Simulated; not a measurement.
# ScZn3Pt: one candidate structure, part 3 of 3

Aim: relax ScZn3Pt from this start, hexagonal perovskite (2H) type (P6_3/mmc, No. 194), and see where it ends.

DFT PBE, scalar-relativistic, plane waves, PAW.

### 4 Full relaxation

input.yaml reads:

```yaml
crystal:
  lattice:
    - [6.1549734964, 0.0, 0.0]
    - [-3.0774867482, 5.3303634075, 0.0]
    - [0.0, 0.0, 5.4437083358]
  atoms:
    - { symbol: Sc, position: [0.3333333333, 0.6666666667, 0.75] }
    - { symbol: Sc, position: [0.6666666667, 0.3333333333, 0.25] }
    - { symbol: Zn, position: [0.1986542082, 0.3973084165, 0.25] }
    - { symbol: Zn, position: [0.8013457918, 0.1986542082, 0.75] }
    - { symbol: Zn, position: [0.8013457918, 0.6026915835, 0.75] }
    - { symbol: Zn, position: [0.1986542082, 0.8013457918, 0.25] }
    - { symbol: Zn, position: [0.6026915835, 0.8013457918, 0.25] }
    - { symbol: Zn, position: [0.3973084165, 0.1986542082, 0.75] }
    - { symbol: Pt, position: [0.0, 0.0, 0.5] }
    - { symbol: Pt, position: [0.0, 0.0, 0.0] }
basis:
  ecutwfc: 420
kpoints:
  mp_grid: { grid: [6, 6, 8] }
hamiltonian:
  xc: pbe
scf:
  occupations: { method: gaussian, width: 0.1 }
output:
  forces: true
  stress: true
  eigenvalues: true
relax:
  adjacent_minimum: "off"
  f_tol: 0.01
  max_steps: 80
  cell: { stress_tol: 0.05 }
```

Launch:

```
dft run input.yaml --threads 1 --pin off --max-ram 2560MiB --backend cpu --events-out ev --progress --plain --runs-dir out
```

What it wrote:

```text
Warning: RAYON_NUM_THREADS=1 ignored (pool sized by the plan → 1); use --threads N
Engine: dft, x86_64-unknown-linux-gnu
Pseudopotentials: kind: paw
Pseudopotential: Sc, paw, valence charge 11, recommended cutoff 420 eV (normal), Sc.paw
Pseudopotential: Zn, paw, valence charge 12, recommended cutoff 420 eV (normal), Zn.paw
Pseudopotential: Pt, paw, valence charge 18, recommended cutoff 420 eV (normal), Pt.paw
Functional definition: PBE
  parameter kappa = 0.804
  parameter beta = 0.06672455060314922
  exchange = pbe_x(kappa = kappa, mu = beta*pi^2/3)
  correlation = pbe_c(beta = beta)
Crystal: 10 atoms, lattice volume = 178.599 Å³
Basis set: ecut = 420 eV, 3481 PW (Γ), exchange–correlation on 90×90×80 points (8 copies of the dense FFT grid, shifted against one another)
Bands: 78, of which v1, the nominal top of the filled ones, is band 65 counted from 1 (64 counted from 0)
Symmetry: 24 space group operations
Space group: P63/mmc (ITA 194), of the structure as read, at distance tolerance 5.6e-5 Å
k-points: 35 of 288
Non-local potential: Sc, projectors of the file, l = 0: 3, l = 1: 2, l = 2: 3, l = 3: 1
Non-local potential: Zn, projectors of the file, l = 0: 2, l = 1: 2, l = 2: 3, l = 3: 1
Non-local potential: Pt, projectors of the file, l = 0: 3, l = 1: 2, l = 2: 2, l = 3: 1
PAW form: soft (Blöchl's): semilocal exchange-correlation on the pseudo side does not see the compensation charge
PAW one-centre angular grid: Sc, 590 points (default); XC on 64 Gauss nodes
PAW one-centre angular grid: Zn, 590 points (default); XC on 64 Gauss nodes
PAW one-centre angular grid: Pt, 590 points (default); XC on 64 Gauss nodes
Initial density: superposition of atomic densities (neutral atoms: chi_scale 0, normalization atom), corrected by the library's trained network
Initial wavefunctions: pseudopotential atomic-orbital guess
Functional: x = pbe(κ = 0.804, μ = 0.2195149727645171), c = pbe(β = 0.06672455060314922)
SCF iter   1: F=—  HF=-49235.021149 eV  |F-HF|=—  |Δ(HF+E_count)|=         —  Δρ=4.74e-3  dr2=4.22e-2  ethr=1.77e-3  ⟨swp⟩=5.7  Hψ=9258  notcnv=0
preconditioner: auto → Kerker (q_TF=auto, 2.588 Å⁻¹)  [metal: Δε(μ)=0.039 eV  Ē_g=10.112 eV  σ=0.100 eV  W_gap=0.21  n_scr=46 (ndim 8)  ℏωp=29.1 eV  f_vac=0.000  D(μ)=5.54/eV (n_scr^D=46)]
SCF iter   2: F=—  HF=-49235.021441 eV  |F-HF|=—  |Δ(HF+E_count)|=   2.92e-4  Δρ=2.80e-3  dr2=1.70e-2  ethr=3.25e-5  ⟨swp⟩=1.5  Hψ=3186  notcnv=0
SCF iter   3: F=—  HF=-49235.021165 eV  |F-HF|=—  |Δ(HF+E_count)|=   2.76e-4  Δρ=1.28e-3  dr2=1.83e-3  ethr=1.30e-5  ⟨swp⟩=2.0  Hψ=4246  notcnv=0
SCF iter   4: F=—  HF=-49235.020221 eV  |F-HF|=—  |Δ(HF+E_count)|=   9.44e-4  Δρ=3.45e-4  dr2=1.77e-4  ethr=1.41e-6  ⟨swp⟩=2.0  Hψ=4261  notcnv=0
SCF iter   5: F=—  HF=-49235.020227 eV  |F-HF|=—  |Δ(HF+E_count)|=   5.72e-6  Δρ=1.09e-4  dr2=3.26e-5  ethr=1.36e-7  ⟨swp⟩=2.0  Hψ=4551  notcnv=0
SCF iter   6: F=—  HF=-49235.020271 eV  |F-HF|=—  |Δ(HF+E_count)|=   4.46e-5  Δρ=3.65e-5  dr2=2.35e-6  ethr=2.51e-8  ⟨swp⟩=1.9  Hψ=2804  notcnv=0
SCF iter   7: F=-49235.020271 eV  HF=-49235.020271 eV  |F-HF|=3.26e-8  |Δ(HF+E_count)|=   3.01e-9  Δρ=6.38e-6  dr2=4.00e-8  ethr=7.69e-11  ⟨swp⟩=7.1  Hψ=11947  notcnv=0
SCF 1 converged in 7 iterations: F = -49235.020271 eV  dr2 = 4.00e-8
relax step   1: F+E_penalty+E_count = -49235.02027130 eV  Δ(F+E_penalty+E_count) = +0.000e0 eV  max|allowed force component| = 2.271e-2 eV/Å  Δτ_max = 0.0000 Å  P = +0.044 GPa  Ω = 178.599 Å³  (7 SCF iters, dr2 threshold 1.00e-7 eV, accepted)
Crystal: 10 atoms, lattice volume = 178.452 Å³
Initial density: handed on by an earlier stage of this run
Initial wavefunctions: those handed on with the density
iter 1 solved again at ethr=3.80e-7 eV; its pass at ethr=3.10e-3 eV (dr2=4.93e-4 eV) is discarded
SCF iter   1: F=—  HF=-49235.021528 eV  |F-HF|=—  |Δ(HF+E_count)|=         —  Δρ=4.68e-4  dr2=3.85e-4  ethr=3.80e-7  ⟨swp⟩=3.1  Hψ=11958  notcnv=0
preconditioner: auto → Kerker (q_TF=auto, 2.588 Å⁻¹)  [metal: Δε(μ)=0.003 eV  Ē_g=10.062 eV  σ=0.100 eV  W_gap=0.02  n_scr=46 (ndim 8)  ℏωp=29.2 eV  f_vac=0.000  D(μ)=5.65/eV (n_scr^D=46)]
SCF iter   2: F=—  HF=-49235.021526 eV  |F-HF|=—  |Δ(HF+E_count)|=   2.03e-6  Δρ=2.76e-4  dr2=1.59e-4  ethr=2.96e-7  ⟨swp⟩=1.0  Hψ=2730  notcnv=0
SCF iter   3: F=—  HF=-49235.021504 eV  |F-HF|=—  |Δ(HF+E_count)|=   2.20e-5  Δρ=1.46e-4  dr2=2.83e-5  ethr=1.22e-7  ⟨swp⟩=2.0  Hψ=4309  notcnv=0
SCF iter   4: F=—  HF=-49235.021489 eV  |F-HF|=—  |Δ(HF+E_count)|=   1.50e-5  Δρ=4.36e-5  dr2=2.95e-6  ethr=2.17e-8  ⟨swp⟩=2.0  Hψ=4289  notcnv=0
iter 5 did not close the SCF: its close was put off for the readings that it lacked (scf_convergence_deferred on its scf_iter line)
SCF iter   5: F=-49235.021488 eV  HF=-49235.021488 eV  |F-HF|=2.39e-7  |Δ(HF+E_count)|=   1.41e-7  Δρ=1.33e-5  dr2=2.32e-7  ethr=2.27e-9  ⟨swp⟩=2.0  Hψ=4471  notcnv=0
SCF iter   6: F=-49235.021488 eV  HF=-49235.021488 eV  |F-HF|=5.12e-9  |Δ(HF+E_count)|=   4.78e-8  Δρ=2.35e-6  dr2=1.24e-8  ethr=1.79e-10  ⟨swp⟩=2.1  Hψ=9342  notcnv=0
SCF 2 converged in 6 iterations: F = -49235.021488 eV  dr2 = 1.24e-8
relax step   2: F+E_penalty+E_count = -49235.02148841 eV  Δ(F+E_penalty+E_count) = -1.217e-3 eV  max|allowed force component| = 1.246e-2 eV/Å  Δτ_max = 0.0024 Å  P = +0.124 GPa  Ω = 178.452 Å³  energy of the carried Pulay correction = +7.753e-5 eV  (6 SCF iters, dr2 threshold 4.21e-7 eV, accepted)
Crystal: 10 atoms, lattice volume = 178.677 Å³
Basis set: ecut = 420 eV, 3493 PW (Γ), exchange–correlation on 90×90×80 points (8 copies of the dense FFT grid, shifted against one another)
iter 1 solved again at ethr=2.16e-7 eV; its pass at ethr=3.10e-3 eV (dr2=2.81e-4 eV) is discarded
SCF iter   1: F=—  HF=-49235.021633 eV  |F-HF|=—  |Δ(HF+E_count)|=         —  Δρ=2.54e-4  dr2=2.76e-4  ethr=2.16e-7  ⟨swp⟩=2.0  Hψ=10711  notcnv=0
preconditioner: auto → Kerker (q_TF=auto, 2.587 Å⁻¹)  [metal: Δε(μ)=0.003 eV  Ē_g=10.063 eV  σ=0.100 eV  W_gap=0.02  n_scr=46 (ndim 8)  ℏωp=29.1 eV  f_vac=0.000  D(μ)=5.64/eV (n_scr^D=46)]
SCF iter   2: F=—  HF=-49235.021615 eV  |F-HF|=—  |Δ(HF+E_count)|=   1.85e-5  Δρ=1.27e-4  dr2=8.83e-5  ethr=2.12e-7  ⟨swp⟩=1.1  Hψ=2736  notcnv=0
SCF iter   3: F=—  HF=-49235.021639 eV  |F-HF|=—  |Δ(HF+E_count)|=   2.42e-5  Δρ=9.27e-5  dr2=1.61e-5  ethr=6.79e-8  ⟨swp⟩=2.0  Hψ=4276  notcnv=0
SCF iter   4: F=—  HF=-49235.021633 eV  |F-HF|=—  |Δ(HF+E_count)|=   6.46e-6  Δρ=2.10e-5  dr2=1.99e-6  ethr=1.24e-8  ⟨swp⟩=2.0  Hψ=4205  notcnv=0
SCF iter   5: F=—  HF=-49235.021632 eV  |F-HF|=—  |Δ(HF+E_count)|=   3.12e-7  Δρ=1.27e-5  dr2=2.16e-7  ethr=1.53e-9  ⟨swp⟩=2.1  Hψ=4438  notcnv=0
SCF iter   6: F=-49235.021632 eV  HF=-49235.021632 eV  |F-HF|=1.37e-8  |Δ(HF+E_count)|=   6.13e-8  Δρ=3.09e-6  dr2=1.61e-8  ethr=1.51e-10  ⟨swp⟩=4.0  Hψ=9115  notcnv=0
SCF 3 converged in 6 iterations: F = -49235.021632 eV  dr2 = 1.61e-8
relax step   3: F+E_penalty+E_count = -49235.02163231 eV  Δ(F+E_penalty+E_count) = -1.439e-4 eV  max|allowed force component| = 6.624e-3 eV/Å  Δτ_max = 0.0007 Å  P = -0.003 GPa  Ω = 178.677 Å³  energy of the carried Pulay correction = -4.168e-5 eV  (6 SCF iters, dr2 threshold 1.96e-7 eV, accepted)
Initial wavefunctions: pseudopotential atomic-orbital guess (no wavefunctions were taken with the density)
iter 1 solved again at ethr=1.09e-7 eV; its pass at ethr=3.10e-3 eV (dr2=1.42e-4 eV) is discarded
SCF iter   1: F=—  HF=-49235.021479 eV  |F-HF|=—  |Δ(HF+E_count)|=         —  Δρ=1.31e-4  dr2=6.66e-7  ethr=1.09e-7  ⟨swp⟩=3.0  Hψ=16307  notcnv=0
preconditioner: auto → Kerker (q_TF=auto, 2.587 Å⁻¹)  [metal: Δε(μ)=0.002 eV  Ē_g=10.060 eV  σ=0.100 eV  W_gap=0.01  n_scr=46 (ndim 8)  ℏωp=29.1 eV  f_vac=0.000  D(μ)=5.65/eV (n_scr^D=46)]
SCF iter   2: F=—  HF=-49235.021650 eV  |F-HF|=—  |Δ(HF+E_count)|=   1.71e-4  Δρ=6.67e-5  dr2=1.73e-7  ethr=5.12e-10  ⟨swp⟩=1.9  Hψ=3750  notcnv=0
SCF iter   3: F=—  HF=-49235.021691 eV  |F-HF|=—  |Δ(HF+E_count)|=   4.07e-5  Δρ=6.71e-7  dr2=1.12e-9  ethr=1.33e-10  ⟨swp⟩=1.7  Hψ=2792  notcnv=0
SCF iter   4: F=—  HF=-49235.021691 eV  |F-HF|=—  |Δ(HF+E_count)|=  2.33e-10  Δρ=4.28e-7  dr2=3.98e-10  ethr=1.00e-12  ⟨swp⟩=2.0  Hψ=4356  notcnv=0
SCF iter   5: F=—  HF=-49235.021691 eV  |F-HF|=—  |Δ(HF+E_count)|=    0.00e0  Δρ=1.54e-7  dr2=1.25e-10  ethr=1.00e-12  ⟨swp⟩=2.0  Hψ=3594  notcnv=0
SCF iter   6: F=-49235.021691 eV  HF=-49235.021691 eV  |F-HF|=2.91e-11  |Δ(HF+E_count)|=    0.00e0  Δρ=1.14e-7  dr2=5.28e-11  ethr=1.00e-12  ⟨swp⟩=3.9  Hψ=7681  notcnv=0
SCF 4 converged in 6 iterations: F = -49235.021691 eV  dr2 = 5.28e-11
relax step   4: F+E_penalty+E_count = -49235.02169096 eV  Δ(F+E_penalty+E_count) = -5.865e-5 eV  max|allowed force component| = 6.590e-3 eV/Å  Δτ_max = 0.0000 Å  P = -0.004 GPa  Ω = 178.677 Å³  stress off target by 2.02e-2 GPa  SCF on the basis re-selected at this cell (its energy is not comparable with the rows above)  (6 SCF iters)
basis re-selected at this cell: Δ(F+E_penalty+E_count) = -5.865e-5 eV, ΔP = -0.001 GPa vs the last step (what re-selecting the basis moved, of the pressure what is left beyond the Pulay correction that the steps carried, after the strain that the cell walked since its last selection, with what the two solves' SCF thresholds leave and, on support functions, any second-order correction that the steps lacked; it is no measure of the basis error at this ecutwfc). This SCF's stress stands 2.02e-2 GPa from its target on what of the cell is left free (relax.cell.stress_tol is 5.00e-2 GPa) and its largest allowed force component is 6.59e-3 eV/Å (relax.f_tol is 1.00e-2 eV/Å): within both
SCF converged after 6 iterations
Free energy (F): -49235.021691 eV
Harris-Foulkes:  -49235.021691 eV  (|F-HF|=2.91e-11)
Internal energy: -49234.993431 eV  (E = F + TS)
E sigma→0 (E₀):  -49235.007561 eV
Entropy (-TS):   -0.028260 eV (-2.826 meV/atom)
Fermi energy:    11.857528 eV
--- Per-component energies (eV) ---
  E_band       = -585.360776
  E_kinetic    = 2583.890589
  E_local      = -16350.071142  (includes V_loc(G=0)·N_el)
  E_nonlocal   = 4222.974804
  E_hartree    = 6645.748097
  E_xc         = -1560.951506
  E_vxc        = -1182.658001  (∫ρ·V_xc dr)
  E_paw        = -31762.512207  (= ΣΔE_a)
  E_vpaw       = -3150.990908  (= ΣTr[D̂ρ^β])
  E_aug_tail   = -0.001792  (compensation charges beyond the density's cutoff)
  E_ewald      = -13014.070273
  E_smearing   = -0.028260  (= −TS)
  E_closure    = -0.000000  (closes the sum)
  Σ components = -49235.021691   (vs F -49235.021691, Δ=0.00e0)
--- Forces (eV/Å), atoms counted from 1 ---
  atom   1  Sc     0.00000000    -0.00000000     0.00000000
  atom   2  Sc     0.00000000     0.00000000    -0.00000000
  atom   3  Zn    -0.00000000    -0.00658952     0.00000000
  atom   4  Zn     0.00570669    -0.00329476     0.00000000
  atom   5  Zn     0.00000000     0.00658952     0.00000000
  atom   6  Zn    -0.00570669     0.00329476    -0.00000000
  atom   7  Zn     0.00570669     0.00329476     0.00000000
  atom   8  Zn    -0.00570669    -0.00329476    -0.00000000
  atom   9  Pt    -0.00000000     0.00000000     0.00000000
  atom  10  Pt     0.00000000     0.00000000     0.00000000
  max |Σ_I F_I| component: 7.37e-18 eV/Å
--- Stress (GPa, compression-positive) ---
        0.004657       0.000000       0.000000
        0.000000       0.004657      -0.000000
        0.000000      -0.000000      -0.020169
  P = ⅓ Tr σ = -0.0036 GPa (-0.036 kbar)
--- Band table (eV; the first three rows and the last of 35) ---
  k-point 0: bands = ["-86.4855", "-86.4699", "-40.9498", "-40.7032", "-40.7032", "-40.6719", "-40.6719", "-40.6303", "-38.4726", "-38.4719", "-17.0806", "-17.0806", "-17.0762", "-17.0751", "-17.0751", "-17.0695", "2.7001", "3.9914", "4.2175", "4.2175", "4.2285", "4.2522", "4.4213", "4.4213", "4.5195", "4.5299", "4.6121", "4.6121", "4.6723", "4.7273", "4.7273", "4.7480", "4.7480", "4.7652", "4.7652", "4.9130", "4.9130", "4.9470", "5.0225", "5.0225", "5.0327", "5.0327", "5.0720", "5.0720", "5.1299", "5.2834", "5.3209", "6.2138", "6.7669", "6.7669", "7.0452", "7.8405", "7.8405", "8.0240", "8.7333", "8.7333", "9.0585", "9.1439", "9.1439", "10.3973", "10.3973", "10.8711", "11.0851", "11.0851", "12.3748", "12.3748", "12.5256", "12.5256", "12.6125", "13.3842", "13.3842", "13.5533", "13.7544", "13.7544", "14.4675", "14.6201", "14.6201", "14.9923"]
  k-point 1: bands = ["-86.4849", "-86.4705", "-40.9378", "-40.7020", "-40.7020", "-40.6731", "-40.6731", "-40.6427", "-38.4725", "-38.4719", "-17.0804", "-17.0804", "-17.0761", "-17.0753", "-17.0753", "-17.0699", "2.7817", "3.9707", "4.2286", "4.2286", "4.2360", "4.2806", "4.4158", "4.4158", "4.5081", "4.5283", "4.6118", "4.6118", "4.6762", "4.7108", "4.7108", "4.7624", "4.7624", "4.7657", "4.7657", "4.9150", "4.9150", "4.9530", "5.0296", "5.0296", "5.0328", "5.0328", "5.0590", "5.0590", "5.1211", "5.2863", "5.3202", "6.3366", "6.7489", "6.8233", "6.8233", "7.8857", "7.8857", "8.2003", "8.5810", "8.5810", "9.1157", "9.1430", "9.1430", "10.4538", "10.4538", "10.6418", "11.0736", "11.0736", "12.3600", "12.3600", "12.3933", "12.3933", "12.6841", "13.3995", "13.5113", "13.5113", "13.6794", "13.6794", "14.5288", "14.6332", "14.6745", "14.6745"]
  k-point 2: bands = ["-86.4832", "-86.4722", "-40.9037", "-40.6986", "-40.6986", "-40.6778", "-40.6765", "-40.6765", "-38.4724", "-38.4720", "-17.0798", "-17.0798", "-17.0758", "-17.0758", "-17.0757", "-17.0710", "3.0084", "3.9116", "4.2544", "4.2586", "4.2586", "4.3586", "4.4000", "4.4000", "4.4612", "4.5496", "4.6133", "4.6133", "4.6872", "4.6873", "4.6873", "4.7684", "4.7684", "4.7767", "4.7767", "4.9192", "4.9192", "4.9704", "5.0090", "5.0090", "5.0471", "5.0471", "5.0544", "5.0544", "5.0976", "5.2934", "5.3178", "6.1444", "6.7057", "6.9836", "6.9836", "8.0198", "8.0198", "8.2617", "8.2617", "8.5433", "9.0331", "9.0331", "9.2547", "9.9923", "10.6118", "10.6118", "11.0472", "11.0472", "12.1111", "12.1111", "12.3936", "12.3936", "12.5999", "12.8731", "13.5199", "13.5199", "13.6428", "13.6428", "14.2948", "14.3981", "14.8079", "14.8079"]
  k-point 34: bands = ["-86.4777", "-86.4777", "-40.7915", "-40.7915", "-40.6876", "-40.6876", "-40.6876", "-40.6876", "-38.4722", "-38.4722", "-17.0806", "-17.0806", "-17.0781", "-17.0781", "-17.0713", "-17.0713", "3.9603", "3.9603", "4.3252", "4.3252", "4.3879", "4.3879", "4.4628", "4.4628", "4.5725", "4.5725", "4.5861", "4.5861", "4.6667", "4.6667", "4.7943", "4.7943", "4.8227", "4.8227", "4.8404", "4.8404", "4.8879", "4.8879", "4.9024", "4.9024", "4.9792", "4.9792", "5.0738", "5.0738", "5.1132", "5.1132", "6.0095", "6.0095", "6.2360", "6.2360", "6.9478", "6.9478", "8.2671", "8.2671", "8.5641", "8.5641", "8.6237", "8.6237", "8.9306", "8.9306", "9.7114", "9.7114", "11.3183", "11.3183", "12.4039", "12.4039", "12.5142", "12.5142", "13.3600", "13.3600", "13.4316", "13.4316", "13.9215", "13.9215", "15.0328", "15.0328", "15.0818", "15.0818"]
--- Relaxed structure (3 steps of the walk, 3 accepted, 1 SCFs on fresh bases) ---
  F+E_penalty+E_count = -49235.02169096 eV   max|allowed force component| = 6.590e-3 eV/Å   (the final SCF, on the basis selected at the relaxed cell)
  cell:  # Å, volume = 178.6773 Å³
    - [6.166095742345572, 8.419779392345469e-34, 1.5466331710942894e-19]
    - [-3.083047871172786, 5.339995555038332, -7.733165855471425e-20]
    - [1.3679051405886733e-19, 2.792547966932345e-34, 5.426478773633871]
  atoms:
    - { symbol: Sc, position: [0.33333333333333337, 0.6666666666666669, 0.7500000000000002] }
    - { symbol: Sc, position: [0.6666666666666667, 0.3333333333333333, 0.25000000000000006] }
    - { symbol: Zn, position: [0.19881983781190854, 0.3976396756238171, 0.25000000000000006] }
    - { symbol: Zn, position: [0.8011801621880916, 0.19881983781190854, 0.7500000000000002] }
    - { symbol: Zn, position: [0.8011801621880916, 0.6023603243761831, 0.7500000000000002] }
    - { symbol: Zn, position: [0.19881983781190843, 0.8011801621880915, 0.25000000000000006] }
    - { symbol: Zn, position: [0.602360324376183, 0.8011801621880915, 0.25000000000000006] }
    - { symbol: Zn, position: [0.39763967562381697, 0.19881983781190854, 0.7500000000000002] }
    - { symbol: Pt, position: [5.04852047047784e-21, 3.0510176031143317e-21, 0.5000000000000001] }
    - { symbol: Pt, position: [5.048520470477841e-21, 3.051017603114331e-21, -7.914210123494066e-36] }
```

It took 55 s on 1 thread of Intel Xeon 6975P-C (Granite Rapids), shared host; peak memory 0.75 GiB.

Step by step:

```
step  energy from step 1 (eV/cell)  largest force component (eV/Å)  pressure (GPa)  volume (Å³)
   1                        0.0000                          0.0227            0.04       178.60
   2                       -0.0012                          0.0125            0.12       178.45
   3                       -0.0014                          0.0066            0.00       178.68
   4                       -0.0014                          0.0066            0.00       178.68
```

Step 1 is the start. Step 4 repeats the geometry before it on a plane-wave basis chosen anew for that cell, so its energy need not be comparable with the rows above.

|  | before | after | change |
| --- | --- | --- | --- |
| a (Å) | 6.155 | 6.166 | +0.2 % |
| b (Å) | 6.155 | 6.166 | +0.2 % |
| c (Å) | 5.444 | 5.426 | -0.3 % |
| volume (Å³/atom) | 17.86 | 17.87 | 0.0 % |
| shortest distance (Å) | 2.487 | 2.488 | +0.1 % |
| space group (0.01 Å) | P6_3/mmc | P6_3/mmc | same |

Forces and stress were held to the start's 24 operations: a distortion of lower symmetry was not tested.

### 5 Results

What follows sums up all 3 parts. Changes of volume or cell count from the first structure of part 1.

Formation energies count from the elements, computed with the same settings in runs not shown here.

```
                          quantity                                                                       value
                              cell  a = 6.166 Å, b = 6.166 Å, c = 5.426 Å, α = 90.00°, β = 90.00°, γ = 120.00°
                       space group                                                          P6_3/mmc (No. 194)
                            volume                                                               17.87 Å³/atom
                   gap on the mesh                                                                none (metal)
formation energy from the elements                                                              -0.317 eV/atom
```

What this shows: The space group stayed P6_3/mmc, and from the first guess the volume went from 15.60 to 17.87 Å³/atom. With -0.32 eV/atom it lies under the elements, which doesn't yet make it stable against other compounds of them. Spin-orbit coupling is left out for Pt. Where forces pass 15 eV/Å atoms stand far too close, the PAW spheres overlap strongly and those numbers are rough.
